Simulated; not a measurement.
# Zr8IO15 (Cubic zirconia): the cost of one run

Method: DFT, PBE, plane-wave PAW, default files, scalar-relativistic, as far as a step names no other.

The COD entry's cell or inner coordinates are ideal or old and differ from later refinements, so a difference from it is no clean test against experiment.

### 1 The structure to begin with

It takes space group F-43m (No. 216, cubic). Conventional cell: a = 10.140 Å, b = 10.140 Å, c = 10.140 Å, α = 90.00°, β = 90.00°, γ = 90.00°. Around Zr (site symmetry 3m) lie 1 I at 2.20 Å and 7 O at 2.20 Å. Zr (site symmetry 3m) is surrounded by 8 O at 2.20 Å. I (site symmetry -43m) is surrounded by 4 Zr at 2.20 Å. O (site symmetry 2mm) is surrounded by 4 Zr at 2.20 Å. O (site symmetry -43m) has 4 Zr at 2.20 Å as nearest neighbours.

Coordinates:

```cif
data_structure
_symmetry_space_group_name_H-M 'P 1'
_symmetry_Int_Tables_number 1
_cell_length_a 7.1701
_cell_length_b 7.1701
_cell_length_c 7.1701
_cell_angle_alpha 60.000
_cell_angle_beta 60.000
_cell_angle_gamma 60.000
_cell_volume 260.65
loop_
_atom_site_label
_atom_site_type_symbol
_atom_site_fract_x
_atom_site_fract_y
_atom_site_fract_z
_atom_site_occupancy
Zr1 Zr 0.00000 0.00000 0.00000 1
Zr2 Zr 0.00000 0.00000 0.50000 1
Zr3 Zr 0.00000 0.50000 0.00000 1
Zr4 Zr 0.00000 0.50000 0.50000 1
Zr5 Zr 0.50000 0.00000 0.00000 1
Zr6 Zr 0.50000 0.00000 0.50000 1
Zr7 Zr 0.50000 0.50000 0.00000 1
Zr8 Zr 0.50000 0.50000 0.50000 1
I1 I 0.12500 0.12500 0.12500 1
O1 O 0.12500 0.12500 0.62500 1
O2 O 0.12500 0.62500 0.12500 1
O3 O 0.12500 0.62500 0.62500 1
O4 O 0.62500 0.12500 0.12500 1
O5 O 0.62500 0.12500 0.62500 1
O6 O 0.62500 0.62500 0.12500 1
O7 O 0.62500 0.62500 0.62500 1
O8 O 0.37500 0.37500 0.37500 1
O9 O 0.37500 0.37500 0.87500 1
O10 O 0.37500 0.87500 0.37500 1
O11 O 0.37500 0.87500 0.87500 1
O12 O 0.87500 0.37500 0.37500 1
O13 O 0.87500 0.37500 0.87500 1
O14 O 0.87500 0.87500 0.37500 1
O15 O 0.87500 0.87500 0.87500 1
```

Atom 9 of the input is the impurity.

### 2 First run, atoms as given

input.yaml

```yaml
crystal:
  lattice:
    - [0.0, 5.07, 5.07]
    - [5.07, 0.0, 5.07]
    - [5.07, 5.07, 0.0]
  atoms:
    - { symbol: Zr, position: [0.0, 0.0, 0.0] }
    - { symbol: Zr, position: [0.0, 0.0, 0.5] }
    - { symbol: Zr, position: [0.0, 0.5, 0.0] }
    - { symbol: Zr, position: [0.0, 0.5, 0.5] }
    - { symbol: Zr, position: [0.5, 0.0, 0.0] }
    - { symbol: Zr, position: [0.5, 0.0, 0.5] }
    - { symbol: Zr, position: [0.5, 0.5, 0.0] }
    - { symbol: Zr, position: [0.5, 0.5, 0.5] }
    - { symbol: I, position: [0.125, 0.125, 0.125], spin: 1.0 }
    - { symbol: O, position: [0.125, 0.125, 0.625] }
    - { symbol: O, position: [0.125, 0.625, 0.125] }
    - { symbol: O, position: [0.125, 0.625, 0.625] }
    - { symbol: O, position: [0.625, 0.125, 0.125] }
    - { symbol: O, position: [0.625, 0.125, 0.625] }
    - { symbol: O, position: [0.625, 0.625, 0.125] }
    - { symbol: O, position: [0.625, 0.625, 0.625] }
    - { symbol: O, position: [0.375, 0.375, 0.375] }
    - { symbol: O, position: [0.375, 0.375, 0.875] }
    - { symbol: O, position: [0.375, 0.875, 0.375] }
    - { symbol: O, position: [0.375, 0.875, 0.875] }
    - { symbol: O, position: [0.875, 0.375, 0.375] }
    - { symbol: O, position: [0.875, 0.375, 0.875] }
    - { symbol: O, position: [0.875, 0.875, 0.375] }
    - { symbol: O, position: [0.875, 0.875, 0.875] }
magnetization:
  spin_polarized: true
kpoints:
  mp_grid: { grid: [3, 3, 3] }
scf:
  occupations: { method: fermi_dirac, width: 0.01 }
hamiltonian:
  xc: pbe
  pseudopotentials: { kind: paw }
output:
  forces: true
  stress: true
  populations: true
  efg:
    quadrupole_moments_barn: { Zr: -0.176, I: -0.68822, O: -0.02558 }
    contact_densities: true
```

Run with:

```sh
$ dft run input.yaml --threads 1 --pin off --max-ram 3072MiB --backend cpu --events-out ev --progress --plain --runs-dir out
```

What time and memory should one allow on 1 thread of Arm Neoverse V1, shared host?

About 62 s, with a peak of 0.73 GiB.
